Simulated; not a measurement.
# SnSe: elastic constants, part 2 of 3

The task, for SnSe: find the equilibrium cell, tighten the relaxation for response calculations and compute the elastic constants.

DFT r2SCAN, scalar-relativistic, plane waves, PAW. Earlier steps stand in the parts before.

### 3 A loose first relaxation

The input, input.yaml:

```yaml
crystal:
  lattice:
    - [3.1821, 0.0, 0.0]
    - [0.0, 3.1821, 0.0]
    - [0.0, 0.0, 3.1821]
  atoms:
    - { symbol: Sn, position: [0.5, 0.5, 0.5] }
    - { symbol: Se, position: [0.0, 0.0, 0.0] }
basis:
  ecutwfc: 500
kpoints:
  mp_grid: { grid: [6, 6, 6] }
hamiltonian:
  xc: r2scan
scf:
  occupations: { method: gaussian, width: 0.1 }
output:
  forces: true
  stress: true
  eigenvalues: true
relax:
  adjacent_minimum: "off"
  f_tol: 0.05
  max_steps: 80
  cell: { stress_tol: 0.5 }
```

Run with:

```sh
> dft run input.yaml --threads 1 --pin off --max-ram 2560MiB --backend cpu --events-out ev --progress --plain --runs-dir out
```

The program printed:

```text
Warning: RAYON_NUM_THREADS=1 ignored (pool sized by the plan → 1); use --threads N
Engine: dft, x86_64-unknown-linux-gnu
[... 4 set-up lines as earlier in the session ...]
  parameter k0 = 0.174
  parameter k1 = 0.065
  parameter a1 = 4.9479
  exchange = r2scan_x(k0 = k0, k1 = k1, a1 = a1)
  correlation = r2scan_c
Crystal: 2 atoms, lattice volume = 32.221 Å³
Basis set: ecut = 500 eV, 799 PW (Γ), exchange–correlation on 96×96×96 points (64 copies of the dense FFT grid, shifted against one another)
Bands: 19, of which v1, the nominal top of the filled ones, is band 15 counted from 1 (14 counted from 0)
[... 1 set-up line as earlier in the session ...]
Space group: Pm-3m (ITA 221), of the structure as read, at distance tolerance 3.2e-5 Å
k-points: 20 of 216
Non-local potential: Sn, projectors of the file, l = 0: 2, l = 1: 2, l = 2: 2, l = 3: 2
Non-local potential: Se, projectors of the file, l = 0: 2, l = 1: 2, l = 2: 3, l = 3: 1
PAW form: soft (Blöchl's): semilocal exchange-correlation on the pseudo side does not see the compensation charge
PAW frozen core: Sn, regenerated for the run's functional (the file was generated under x = pbe(κ = 0.804, μ = 0.2195149727645171), c = pbe(β = 0.06672455060314922))
PAW frozen core: Se, regenerated for the run's functional (the file was generated under x = pbe(κ = 0.804, μ = 0.2195149727645171), c = pbe(β = 0.06672455060314922))
PAW one-centre angular grid: Sn, 590 points (default); XC on 249 of its mesh's 2787 points in the sphere
PAW one-centre angular grid: Se, 590 points (default); XC on 160 Gauss nodes
Initial density: superposition of atomic densities (neutral atoms: chi_scale 0, normalization atom), corrected by the library's trained network
Initial wavefunctions: pseudopotential atomic-orbital guess
Functional: x = r2scan, c = r2scan; τ floored in thin density (d = 2e-4 eV/Å³)
SCF iter   1: F=—  HF=-11514.798595 eV  |F-HF|=—  |Δ(HF+E_count)|=         —  Δρ=8.68e-3  dr2=1.87e-2  dr2_τ=1.34e-2  ethr=1.77e-3  ⟨swp⟩=5.5  Hψ=1788  notcnv=0
preconditioner: auto → none  [insulator: Δε(μ)=0.225 eV  Ē_g=20.494 eV  σ=0.100 eV  W_gap=0.58  n_scr=6 (ndim 8)  ℏωp=29.3 eV  f_vac=0.000  D(μ)=1.23/eV (n_scr^D=6)  ε∞_Penn≈3.0]
SCF iter   2: F=—  HF=-11514.892350 eV  |F-HF|=—  |Δ(HF+E_count)|=   9.38e-2  Δρ=3.79e-3  dr2=2.78e-3  dr2_τ=6.83e-5  ethr=6.25e-5  ⟨swp⟩=2.0  Hψ=902  notcnv=0  defer=1
SCF iter   3: F=—  HF=-11514.893930 eV  |F-HF|=—  |Δ(HF+E_count)|=   1.58e-3  Δρ=9.84e-4  dr2=1.67e-4  dr2_τ=5.37e-6  ethr=9.26e-6  ⟨swp⟩=2.0  Hψ=485  notcnv=0  defer=1
SCF iter   4: F=—  HF=-11514.894090 eV  |F-HF|=—  |Δ(HF+E_count)|=   1.60e-4  Δρ=2.14e-4  dr2=8.09e-6  dr2_τ=2.22e-7  ethr=5.56e-7  ⟨swp⟩=2.2  Hψ=592  notcnv=0  defer=1
SCF iter   5: F=—  HF=-11514.894097 eV  |F-HF|=—  |Δ(HF+E_count)|=   7.71e-6  Δρ=4.57e-5  dr2=6.24e-7  dr2_τ=2.20e-8  ethr=2.70e-8  ⟨swp⟩=2.0  Hψ=585  notcnv=0  defer=1
SCF iter   6: F=-11514.894098 eV  HF=-11514.894098 eV  |F-HF|=1.08e-7  |Δ(HF+E_count)|=   4.33e-7  Δρ=1.86e-5  dr2=7.93e-8  dr2_τ=1.19e-9  ethr=3.33e-10  ⟨swp⟩=6.2  Hψ=1808  notcnv=0
SCF 1 converged in 6 iterations: F = -11514.894098 eV  dr2 = 7.93e-8
relax step   1: F+E_penalty+E_count = -11514.89409803 eV  Δ(F+E_penalty+E_count) = +0.000e0 eV  max|allowed force component| = 4.700e-30 eV/Å  Δτ_max = 0.0000 Å  P = +57.907 GPa  Ω = 32.221 Å³  (6 SCF iters, dr2 threshold 1.00e-7 eV, accepted)
Crystal: 2 atoms, lattice volume = 37.167 Å³
Basis set: ecut = 500 eV, 949 PW (Γ), exchange–correlation on 96×96×96 points (64 copies of the dense FFT grid, shifted against one another)
Initial density: handed on by an earlier stage of this run
Initial wavefunctions: those handed on with the density
iter 1 solved again at ethr=1.68e-4 eV; its pass at ethr=3.10e-3 eV (dr2=5.04e-2 eV) is discarded
SCF iter   1: F=—  HF=-11515.858171 eV  |F-HF|=—  |Δ(HF+E_count)|=         —  Δρ=9.14e-3  dr2=4.93e-2  dr2_τ=8.50e-2  ethr=1.68e-4  ⟨swp⟩=1.8  Hψ=2394  notcnv=0
preconditioner: auto → none  [metal: Δε(μ)=0.078 eV  Ē_g=19.650 eV  σ=0.100 eV  W_gap=0.40  n_scr=6 (ndim 8)  ℏωp=27.2 eV  f_vac=0.000  D(μ)=1.16/eV (n_scr^D=6)]
SCF iter   2: F=—  HF=-11516.177030 eV  |F-HF|=—  |Δ(HF+E_count)|=   3.19e-1  Δρ=6.33e-3  dr2=2.34e-2  dr2_τ=1.46e-3  ethr=1.64e-4  ⟨swp⟩=3.6  Hψ=720  notcnv=0
SCF iter   3: F=—  HF=-11516.169547 eV  |F-HF|=—  |Δ(HF+E_count)|=   7.48e-3  Δρ=3.08e-3  dr2=3.14e-3  dr2_τ=4.77e-5  ethr=7.79e-5  ⟨swp⟩=2.2  Hψ=652  notcnv=0
SCF iter   4: F=—  HF=-11516.169517 eV  |F-HF|=—  |Δ(HF+E_count)|=   2.98e-5  Δρ=9.42e-4  dr2=4.86e-4  dr2_τ=1.49e-5  ethr=1.05e-5  ⟨swp⟩=2.1  Hψ=551  notcnv=0
SCF iter   5: F=—  HF=-11516.169453 eV  |F-HF|=—  |Δ(HF+E_count)|=   6.38e-5  Δρ=8.97e-4  dr2=4.98e-4  dr2_τ=1.08e-5  ethr=1.62e-6  ⟨swp⟩=2.0  Hψ=480  notcnv=0
SCF iter   6: F=—  HF=-11516.169326 eV  |F-HF|=—  |Δ(HF+E_count)|=   1.28e-4  Δρ=3.73e-4  dr2=8.77e-5  dr2_τ=1.72e-6  ethr=1.62e-6  ⟨swp⟩=1.6  Hψ=410  notcnv=0
SCF iter   7: F=—  HF=-11516.169306 eV  |F-HF|=—  |Δ(HF+E_count)|=   1.97e-5  Δρ=1.11e-4  dr2=7.54e-6  dr2_τ=1.47e-7  ethr=2.92e-7  ⟨swp⟩=2.0  Hψ=446  notcnv=0
SCF iter   8: F=—  HF=-11516.169304 eV  |F-HF|=—  |Δ(HF+E_count)|=   1.53e-6  Δρ=4.33e-5  dr2=1.20e-6  dr2_τ=2.44e-8  ethr=2.51e-8  ⟨swp⟩=1.9  Hψ=422  notcnv=0
SCF iter   9: F=-11516.169304 eV  HF=-11516.169304 eV  |F-HF|=1.53e-8  |Δ(HF+E_count)|=   3.01e-7  Δρ=6.40e-6  dr2=2.54e-8  dr2_τ=5.28e-10  ethr=6.67e-10  ⟨swp⟩=3.0  Hψ=1529  notcnv=0
SCF 2 converged in 9 iterations: F = -11516.169304 eV  dr2 = 2.54e-8
relax step   2: F+E_penalty+E_count = -11516.16930396 eV  Δ(F+E_penalty+E_count) = -1.275e0 eV  max|allowed force component| = 3.418e-29 eV/Å  Δτ_max = 0.0000 Å  P = +28.300 GPa  Ω = 37.167 Å³  energy of the carried Pulay correction = -4.469e-4 eV  (9 SCF iters, dr2 threshold 2.00e-7 eV, accepted)
Crystal: 2 atoms, lattice volume = 42.595 Å³
Basis set: ecut = 500 eV, 1045 PW (Γ), exchange–correlation on 96×96×96 points (64 copies of the dense FFT grid, shifted against one another)
iter 1 solved again at ethr=2.70e-4 eV; its pass at ethr=3.10e-3 eV (dr2=8.10e-2 eV) is discarded
SCF iter   1: F=—  HF=-11516.524321 eV  |F-HF|=—  |Δ(HF+E_count)|=         —  Δρ=9.57e-3  dr2=8.05e-2  dr2_τ=6.75e-2  ethr=2.70e-4  ⟨swp⟩=1.9  Hψ=2722  notcnv=0
preconditioner: auto → Resta (q_TF=auto, 2.573 Å⁻¹)  ε∞=2.8  [insulator: Δε(μ)=0.098 eV  Ē_g=18.963 eV  σ=0.100 eV  W_gap=0.51  n_scr=18 (ndim 8)  ℏωp=25.4 eV  f_vac=0.000  D(μ)=1.51/eV (n_scr^D=6)  ε∞_Penn≈2.8]
SCF iter   2: F=—  HF=-11516.784134 eV  |F-HF|=—  |Δ(HF+E_count)|=   2.60e-1  Δρ=4.25e-3  dr2=9.17e-3  dr2_τ=1.63e-3  ethr=2.68e-4  ⟨swp⟩=3.0  Hψ=636  notcnv=0
preconditioner: auto → Kerker (q_TF=auto, 2.573 Å⁻¹)  [metal: Δε(μ)=0.076 eV  Ē_g=19.013 eV  σ=0.100 eV  W_gap=0.38  n_scr=18 (ndim 8)  ℏωp=25.4 eV  f_vac=0.000  D(μ)=1.85/eV (n_scr^D=18)]
SCF iter   3: F=—  HF=-11516.781545 eV  |F-HF|=—  |Δ(HF+E_count)|=   2.59e-3  Δρ=2.22e-3  dr2=1.75e-3  dr2_τ=2.08e-5  ethr=3.06e-5  ⟨swp⟩=2.1  Hψ=728  notcnv=0
SCF iter   4: F=—  HF=-11516.781770 eV  |F-HF|=—  |Δ(HF+E_count)|=   2.26e-4  Δρ=6.41e-4  dr2=1.93e-4  dr2_τ=3.69e-6  ethr=5.83e-6  ⟨swp⟩=2.0  Hψ=483  notcnv=0
SCF iter   5: F=—  HF=-11516.781905 eV  |F-HF|=—  |Δ(HF+E_count)|=   1.35e-4  Δρ=4.26e-4  dr2=1.11e-4  dr2_τ=2.32e-6  ethr=6.42e-7  ⟨swp⟩=2.3  Hψ=605  notcnv=0
SCF iter   6: F=—  HF=-11516.781888 eV  |F-HF|=—  |Δ(HF+E_count)|=   1.68e-5  Δρ=5.29e-5  dr2=1.22e-6  dr2_τ=6.14e-8  ethr=3.70e-7  ⟨swp⟩=2.1  Hψ=589  notcnv=0
SCF iter   7: F=—  HF=-11516.781888 eV  |F-HF|=—  |Δ(HF+E_count)|=   8.37e-7  Δρ=3.25e-5  dr2=6.08e-7  dr2_τ=8.50e-9  ethr=6.67e-10  ⟨swp⟩=7.0  Hψ=2091  notcnv=0
SCF iter   8: F=-11516.781888 eV  HF=-11516.781888 eV  |F-HF|=4.91e-8  |Δ(HF+E_count)|=   8.57e-8  Δρ=1.02e-5  dr2=7.39e-8  dr2_τ=1.24e-9  ethr=6.67e-10  ⟨swp⟩=3.0  Hψ=1755  notcnv=0
SCF 3 converged in 8 iterations: F = -11516.781888 eV  dr2 = 7.39e-8
relax step   3: F+E_penalty+E_count = -11516.78188764 eV  Δ(F+E_penalty+E_count) = -6.126e-1 eV  max|allowed force component| = 8.417e-30 eV/Å  Δτ_max = 0.0000 Å  P = +10.389 GPa  Ω = 42.595 Å³  energy of the carried Pulay correction = -8.699e-4 eV  (8 SCF iters, dr2 threshold 2.00e-7 eV, accepted)
Crystal: 2 atoms, lattice volume = 46.526 Å³
Basis set: ecut = 500 eV, 1213 PW (Γ), exchange–correlation on 96×96×96 points (64 copies of the dense FFT grid, shifted against one another)
iter 1 solved again at ethr=1.39e-4 eV; its pass at ethr=3.10e-3 eV (dr2=4.17e-2 eV) is discarded
SCF iter   1: F=—  HF=-11516.852064 eV  |F-HF|=—  |Δ(HF+E_count)|=         —  Δρ=6.29e-3  dr2=4.16e-2  dr2_τ=2.53e-2  ethr=1.39e-4  ⟨swp⟩=1.5  Hψ=2597  notcnv=0
preconditioner: auto → Resta (q_TF=auto, 2.536 Å⁻¹)  ε∞=2.7  [insulator: Δε(μ)=0.410 eV  Ē_g=18.604 eV  σ=0.100 eV  W_gap=0.83  n_scr=18 (ndim 8)  ℏωp=24.3 eV  f_vac=0.000  D(μ)=0.79/eV (n_scr^D=6)  ε∞_Penn≈2.7]
SCF iter   2: F=—  HF=-11516.955786 eV  |F-HF|=—  |Δ(HF+E_count)|=   1.04e-1  Δρ=1.69e-3  dr2=1.09e-3  dr2_τ=5.13e-4  ethr=1.39e-4  ⟨swp⟩=2.6  Hψ=590  notcnv=0
SCF iter   3: F=—  HF=-11516.955591 eV  |F-HF|=—  |Δ(HF+E_count)|=   1.95e-4  Δρ=9.01e-4  dr2=2.43e-4  dr2_τ=2.83e-6  ethr=3.63e-6  ⟨swp⟩=2.0  Hψ=834  notcnv=0
SCF iter   4: F=—  HF=-11516.955666 eV  |F-HF|=—  |Δ(HF+E_count)|=   7.49e-5  Δρ=3.43e-4  dr2=4.45e-5  dr2_τ=5.27e-7  ethr=8.11e-7  ⟨swp⟩=2.0  Hψ=452  notcnv=0
SCF iter   5: F=—  HF=-11516.955695 eV  |F-HF|=—  |Δ(HF+E_count)|=   2.89e-5  Δρ=7.61e-5  dr2=2.96e-6  dr2_τ=6.80e-8  ethr=1.48e-7  ⟨swp⟩=2.3  Hψ=557  notcnv=0
SCF iter   6: F=-11516.955696 eV  HF=-11516.955696 eV  |F-HF|=6.10e-8  |Δ(HF+E_count)|=   1.54e-6  Δρ=1.49e-5  dr2=1.42e-7  dr2_τ=3.03e-9  ethr=6.67e-10  ⟨swp⟩=5.5  Hψ=2178  notcnv=0
SCF 4 converged in 6 iterations: F = -11516.955696 eV  dr2 = 1.42e-7
relax step   4: F+E_penalty+E_count = -11516.95569632 eV  Δ(F+E_penalty+E_count) = -1.738e-1 eV  max|allowed force component| = 7.724e-30 eV/Å  Δτ_max = 0.0000 Å  P = +3.817 GPa  Ω = 46.526 Å³  energy of the carried Pulay correction = -1.141e-3 eV  (6 SCF iters, dr2 threshold 2.00e-7 eV, accepted)
Crystal: 2 atoms, lattice volume = 51.179 Å³
Basis set: ecut = 500 eV, 1309 PW (Γ), exchange–correlation on 96×96×96 points (64 copies of the dense FFT grid, shifted against one another)
iter 1 solved again at ethr=1.32e-4 eV; its pass at ethr=3.10e-3 eV (dr2=3.95e-2 eV) is discarded
SCF iter   1: F=—  HF=-11516.845920 eV  |F-HF|=—  |Δ(HF+E_count)|=         —  Δρ=5.49e-3  dr2=3.89e-2  dr2_τ=2.77e-2  ethr=1.32e-4  ⟨swp⟩=2.0  Hψ=2785  notcnv=0
preconditioner: auto → Resta (q_TF=auto, 2.496 Å⁻¹)  ε∞=2.6  [insulator: Δε(μ)=0.272 eV  Ē_g=18.240 eV  σ=0.100 eV  W_gap=0.70  n_scr=18 (ndim 8)  ℏωp=23.2 eV  f_vac=0.000  D(μ)=0.68/eV (n_scr^D=0)  ε∞_Penn≈2.6]
SCF iter   2: F=—  HF=-11516.973878 eV  |F-HF|=—  |Δ(HF+E_count)|=   1.28e-1  Δρ=3.00e-3  dr2=7.37e-3  dr2_τ=7.80e-4  ethr=1.30e-4  ⟨swp⟩=2.6  Hψ=596  notcnv=0
SCF iter   3: F=—  HF=-11516.972271 eV  |F-HF|=—  |Δ(HF+E_count)|=   1.61e-3  Δρ=1.54e-3  dr2=1.51e-3  dr2_τ=1.63e-5  ethr=2.46e-5  ⟨swp⟩=2.5  Hψ=795  notcnv=0
SCF iter   4: F=—  HF=-11516.972188 eV  |F-HF|=—  |Δ(HF+E_count)|=   8.28e-5  Δρ=3.35e-4  dr2=6.16e-5  dr2_τ=1.10e-6  ethr=5.03e-6  ⟨swp⟩=2.0  Hψ=485  notcnv=0
SCF iter   5: F=—  HF=-11516.972229 eV  |F-HF|=—  |Δ(HF+E_count)|=   4.13e-5  Δρ=3.11e-4  dr2=8.74e-5  dr2_τ=1.62e-6  ethr=2.05e-7  ⟨swp⟩=2.0  Hψ=688  notcnv=0
SCF iter   6: F=—  HF=-11516.972212 eV  |F-HF|=—  |Δ(HF+E_count)|=   1.69e-5  Δρ=9.26e-5  dr2=8.95e-6  dr2_τ=6.74e-8  ethr=2.05e-7  ⟨swp⟩=1.9  Hψ=435  notcnv=0
SCF iter   7: F=—  HF=-11516.972211 eV  |F-HF|=—  |Δ(HF+E_count)|=   1.52e-6  Δρ=3.03e-5  dr2=1.01e-6  dr2_τ=1.05e-8  ethr=2.98e-8  ⟨swp⟩=2.0  Hψ=483  notcnv=0
SCF iter   8: F=-11516.972211 eV  HF=-11516.972211 eV  |F-HF|=5.67e-8  |Δ(HF+E_count)|=   1.30e-7  Δρ=9.89e-6  dr2=1.00e-7  dr2_τ=1.17e-9  ethr=6.67e-10  ⟨swp⟩=6.7  Hψ=1931  notcnv=0
SCF 5 converged in 8 iterations: F = -11516.972211 eV  dr2 = 1.00e-7
relax step   5: F+E_penalty+E_count = -11516.97221066 eV  Δ(F+E_penalty+E_count) = -1.651e-2 eV  max|allowed force component| = 1.650e-29 eV/Å  Δτ_max = 0.0000 Å  P = -2.127 GPa  Ω = 51.179 Å³  energy of the carried Pulay correction = -1.429e-3 eV  (8 SCF iters, dr2 threshold 2.00e-7 eV, accepted)
Crystal: 2 atoms, lattice volume = 49.411 Å³
Basis set: ecut = 500 eV, 1237 PW (Γ), exchange–correlation on 96×96×96 points (64 copies of the dense FFT grid, shifted against one another)
iter 1 solved again at ethr=1.09e-5 eV; its pass at ethr=3.10e-3 eV (dr2=3.28e-3 eV) is discarded
SCF iter   1: F=—  HF=-11516.969207 eV  |F-HF|=—  |Δ(HF+E_count)|=         —  Δρ=1.57e-3  dr2=3.23e-3  dr2_τ=3.48e-3  ethr=1.09e-5  ⟨swp⟩=2.1  Hψ=2635  notcnv=0
preconditioner: auto → Resta (q_TF=auto, 2.511 Å⁻¹)  ε∞=2.6  [insulator: Δε(μ)=0.233 eV  Ē_g=18.418 eV  σ=0.100 eV  W_gap=0.82  n_scr=18 (ndim 8)  ℏωp=23.6 eV  f_vac=0.000  D(μ)=0.80/eV (n_scr^D=6)  ε∞_Penn≈2.6]
SCF iter   2: F=—  HF=-11516.985873 eV  |F-HF|=—  |Δ(HF+E_count)|=   1.67e-2  Δρ=7.04e-4  dr2=3.20e-4  dr2_τ=4.36e-5  ethr=1.08e-5  ⟨swp⟩=2.1  Hψ=648  notcnv=0
SCF iter   3: F=—  HF=-11516.985804 eV  |F-HF|=—  |Δ(HF+E_count)|=   6.90e-5  Δρ=4.03e-4  dr2=7.71e-5  dr2_τ=6.04e-7  ethr=1.07e-6  ⟨swp⟩=2.0  Hψ=678  notcnv=0
SCF iter   4: F=—  HF=-11516.985824 eV  |F-HF|=—  |Δ(HF+E_count)|=   1.99e-5  Δρ=1.30e-4  dr2=8.78e-6  dr2_τ=1.50e-7  ethr=2.57e-7  ⟨swp⟩=2.5  Hψ=599  notcnv=0
SCF iter   5: F=—  HF=-11516.985828 eV  |F-HF|=—  |Δ(HF+E_count)|=   4.06e-6  Δρ=5.39e-5  dr2=1.95e-6  dr2_τ=3.70e-8  ethr=2.93e-8  ⟨swp⟩=2.0  Hψ=683  notcnv=0
SCF iter   6: F=-11516.985828 eV  HF=-11516.985828 eV  |F-HF|=9.12e-8  |Δ(HF+E_count)|=   3.19e-7  Δρ=1.12e-5  dr2=1.26e-7  dr2_τ=1.04e-9  ethr=6.67e-10  ⟨swp⟩=4.3  Hψ=1905  notcnv=0
SCF 6 converged in 6 iterations: F = -11516.985828 eV  dr2 = 1.26e-7
relax step   6: F+E_penalty+E_count = -11516.98582764 eV  Δ(F+E_penalty+E_count) = -1.362e-2 eV  max|allowed force component| = 6.886e-30 eV/Å  Δτ_max = 0.0000 Å  P = -0.240 GPa  Ω = 49.411 Å³  energy of the carried Pulay correction = -1.323e-3 eV  (6 SCF iters, dr2 threshold 2.00e-7 eV, accepted)
Basis set: ecut = 500 eV, 1237 PW (Γ), exchange–correlation on 108×108×108 points (64 copies of the dense FFT grid, shifted against one another)
Initial wavefunctions: pseudopotential atomic-orbital guess (no wavefunctions were taken with the density)
iter 1 solved again at ethr=1.35e-7 eV; its pass at ethr=3.10e-3 eV (dr2=4.06e-5 eV) is discarded
SCF iter   1: F=—  HF=-11516.985278 eV  |F-HF|=—  |Δ(HF+E_count)|=         —  Δρ=1.49e-3  dr2=2.81e-5  dr2_τ=2.57e-5  ethr=1.35e-7  ⟨swp⟩=3.0  Hψ=2745  notcnv=0
preconditioner: auto → Resta (q_TF=auto, 2.511 Å⁻¹)  ε∞=2.6  [insulator: Δε(μ)=0.296 eV  Ē_g=18.401 eV  σ=0.100 eV  W_gap=0.83  n_scr=18 (ndim 8)  ℏωp=23.6 eV  f_vac=0.000  D(μ)=0.79/eV (n_scr^D=0)  ε∞_Penn≈2.6]
SCF iter   2: F=—  HF=-11516.988526 eV  |F-HF|=—  |Δ(HF+E_count)|=   3.25e-3  Δρ=7.54e-4  dr2=7.62e-6  dr2_τ=7.56e-5  ethr=9.38e-8  ⟨swp⟩=2.0  Hψ=583  notcnv=0
SCF iter   3: F=—  HF=-11516.989667 eV  |F-HF|=—  |Δ(HF+E_count)|=   1.14e-3  Δρ=7.40e-5  dr2=3.19e-7  dr2_τ=6.76e-7  ethr=2.54e-8  ⟨swp⟩=2.0  Hψ=483  notcnv=0
SCF iter   4: F=—  HF=-11516.989673 eV  |F-HF|=—  |Δ(HF+E_count)|=   6.26e-6  Δρ=1.04e-5  dr2=3.37e-8  dr2_τ=3.67e-9  ethr=1.06e-9  ⟨swp⟩=3.0  Hψ=679  notcnv=0
SCF iter   5: F=—  HF=-11516.989673 eV  |F-HF|=—  |Δ(HF+E_count)|=   1.06e-7  Δρ=3.54e-6  dr2=6.49e-9  dr2_τ=5.04e-10  ethr=1.12e-10  ⟨swp⟩=2.0  Hψ=683  notcnv=0
SCF iter   6: F=-11516.989673 eV  HF=-11516.989673 eV  |F-HF|=8.68e-10  |Δ(HF+E_count)|=   4.84e-9  Δρ=1.08e-6  dr2=3.59e-10  dr2_τ=3.84e-11  ethr=6.67e-12  ⟨swp⟩=5.0  Hψ=1422  notcnv=0
SCF 7 converged in 6 iterations: F = -11516.989673 eV  dr2 = 3.59e-10
relax step   7: F+E_penalty+E_count = -11516.98967331 eV  Δ(F+E_penalty+E_count) = -3.846e-3 eV  max|allowed force component| = 7.921e-30 eV/Å  Δτ_max = 0.0000 Å  P = -0.211 GPa  Ω = 49.411 Å³  stress off target by 2.11e-1 GPa  SCF on the basis re-selected at this cell (its energy is not comparable with the rows above)  (6 SCF iters)
basis re-selected at this cell: Δ(F+E_penalty+E_count) = -3.846e-3 eV, ΔP = +0.028 GPa vs the last step (what re-selecting the basis moved, of the pressure what is left beyond the Pulay correction that the steps carried, after the strain that the cell walked since its last selection, with what the two solves' SCF thresholds leave and, on support functions, any second-order correction that the steps lacked; it is no measure of the basis error at this ecutwfc). The dense FFT grid was sized anew with the basis: this SCF ran on 27×27×27 points, the steps before it on 24×24×24, so part of this shift can come from that change (see relax.cell in the input reference). This SCF's stress stands 2.11e-1 GPa from its target on what of the cell is left free (relax.cell.stress_tol is 5.00e-1 GPa) and its largest allowed force component is 7.92e-30 eV/Å (relax.f_tol is 5.00e-2 eV/Å): within both
SCF converged after 6 iterations
Free energy (F): -11516.989673 eV
Harris-Foulkes:  -11516.989673 eV  (|F-HF|=8.68e-10)
Internal energy: -11516.985739 eV  (E = F + TS)
E sigma→0 (E₀):  -11516.987706 eV
Entropy (-TS):   -0.003934 eV (-1.967 meV/atom)
Fermi energy:    10.000853 eV
--- Per-component energies (eV) ---
  E_band       = -457.237107
  E_kinetic    = 303.217920
  E_local      = -3048.194055  (includes V_loc(G=0)·N_el)
  E_nonlocal   = -628.741139
  E_hartree    = 1632.968615
  E_xc         = -474.015102
  E_vxc        = -210.887909  (∫ρ·V_xc dr)
  E_paw        = -6080.007748  (= ΣΔE_a)
  E_vpaw       = -150.217795  (= ΣTr[D̂ρ^β])
  E_aug_tail   = -0.000209  (compensation charges beyond the density's cutoff)
  E_vtau       = 11.648579  (kinetic-family band-sum trace: ∫τ·v_τ [+ j·A + Jᵃ·Aᵃ] dr)
  E_ewald      = -3221.184571
  E_core_change = -1.029450  (= ΣΔE_core)
  E_smearing   = -0.003934  (= −TS)
  E_closure    = 0.000000  (closes the sum)
  Σ components = -11516.989673   (vs F -11516.989673, Δ=0.00e0)
--- Forces (eV/Å), atoms counted from 1 ---
  atom   1  Sn     0.00000000     0.00000000     0.00000000
  atom   2  Se    -0.00000000     0.00000000    -0.00000000
  max |Σ_I F_I| component: 1.57e-29 eV/Å
--- Stress (GPa, compression-positive) ---
       -0.211243      -0.000000      -0.000000
       -0.000000      -0.211243       0.000000
       -0.000000       0.000000      -0.211243
  P = ⅓ Tr σ = -0.2112 GPa (-2.112 kbar)
--- Band table (eV; the first three rows and the last of 20) ---
  k-point 0: bands = ["-38.0060", "-38.0060", "-38.0060", "-38.0057", "-38.0057", "-12.3799", "-12.3799", "-12.3004", "-12.3004", "-12.3004", "-4.2461", "4.2975", "7.9957", "7.9957", "7.9957", "14.9540", "14.9540", "16.4567", "16.4567"]
  k-point 1: bands = ["-38.0061", "-38.0061", "-38.0060", "-38.0057", "-38.0055", "-12.3792", "-12.3647", "-12.3056", "-12.3056", "-12.2999", "-4.0378", "3.5435", "8.1745", "8.2467", "8.2467", "14.5592", "15.2335", "15.6684", "15.6684"]
  k-point 2: bands = ["-38.0062", "-38.0062", "-38.0060", "-38.0057", "-38.0049", "-12.3778", "-12.3343", "-12.3159", "-12.3159", "-12.2990", "-3.5264", "2.1166", "8.8814", "8.8814", "8.9489", "12.4032", "14.1258", "14.1258", "16.0579"]
  k-point 19: bands = ["-38.0065", "-38.0065", "-38.0065", "-38.0041", "-38.0041", "-12.3435", "-12.3435", "-12.3435", "-12.2830", "-12.2830", "-2.0431", "5.4439", "6.8879", "6.8879", "6.8879", "9.0470", "9.0470", "9.0470", "25.0766"]
--- Relaxed structure (6 steps of the walk, 6 accepted, 1 SCFs on fresh bases) ---
  F+E_penalty+E_count = -11516.98967331 eV   max|allowed force component| = 7.921e-30 eV/Å   (the final SCF, on the basis selected at the relaxed cell)
  cell:  # Å, volume = 49.4106 Å³
    - [3.6694993122296524, -4.0963627137455075e-34, 7.703719777548943e-34]
    - [1.6446890026385007e-33, 3.6694993122296524, 0.0]
    - [-1.283953296258157e-33, 0.0, 3.6694993122296524]
  atoms:
    - { symbol: Sn, position: [0.5, 0.5, 0.5] }
    - { symbol: Se, position: [3.227939527376159e-34, 1.387005265670173e-35, 1.513096653458266e-35] }
```

It took 25 s on 1 thread of Intel Xeon at 2.50GHz (Skylake/Cascade Lake), shared host; peak memory 0.45 GiB.

Relaxation path:

```csv
step,E - E(step 1) (eV/cell),largest force component (eV/Å),pressure (GPa),volume (Å³)
1,0.0000,0.0000,57.91,32.22
2,-1.2752,0.0000,28.30,37.17
3,-1.8878,0.0000,10.39,42.59
4,-2.0616,0.0000,3.82,46.53
5,-2.0781,0.0000,-2.13,51.18
6,-2.0917,0.0000,-0.24,49.41
7,-2.0956,0.0000,-0.21,49.41
```

Step 1 is the start. Step 7 repeats the geometry before it on a plane-wave basis chosen anew for that cell, so its energy need not be comparable with the rows above.

|  | before | after | change |
| --- | --- | --- | --- |
| a (Å) | 3.182 | 3.669 | +15.3 % |
| b (Å) | 3.182 | 3.669 | +15.3 % |
| c (Å) | 3.182 | 3.669 | +15.3 % |
| volume (Å³/atom) | 16.11 | 24.71 | +53.3 % |
| shortest distance (Å) | 2.756 | 3.178 | +15.3 % |
| space group (0.01 Å) | Pm-3m | Pm-3m | same |

Forces and stress were held to the start's 48 operations: a distortion of lower symmetry was not tested.

(Continued in part 3 of 3.)
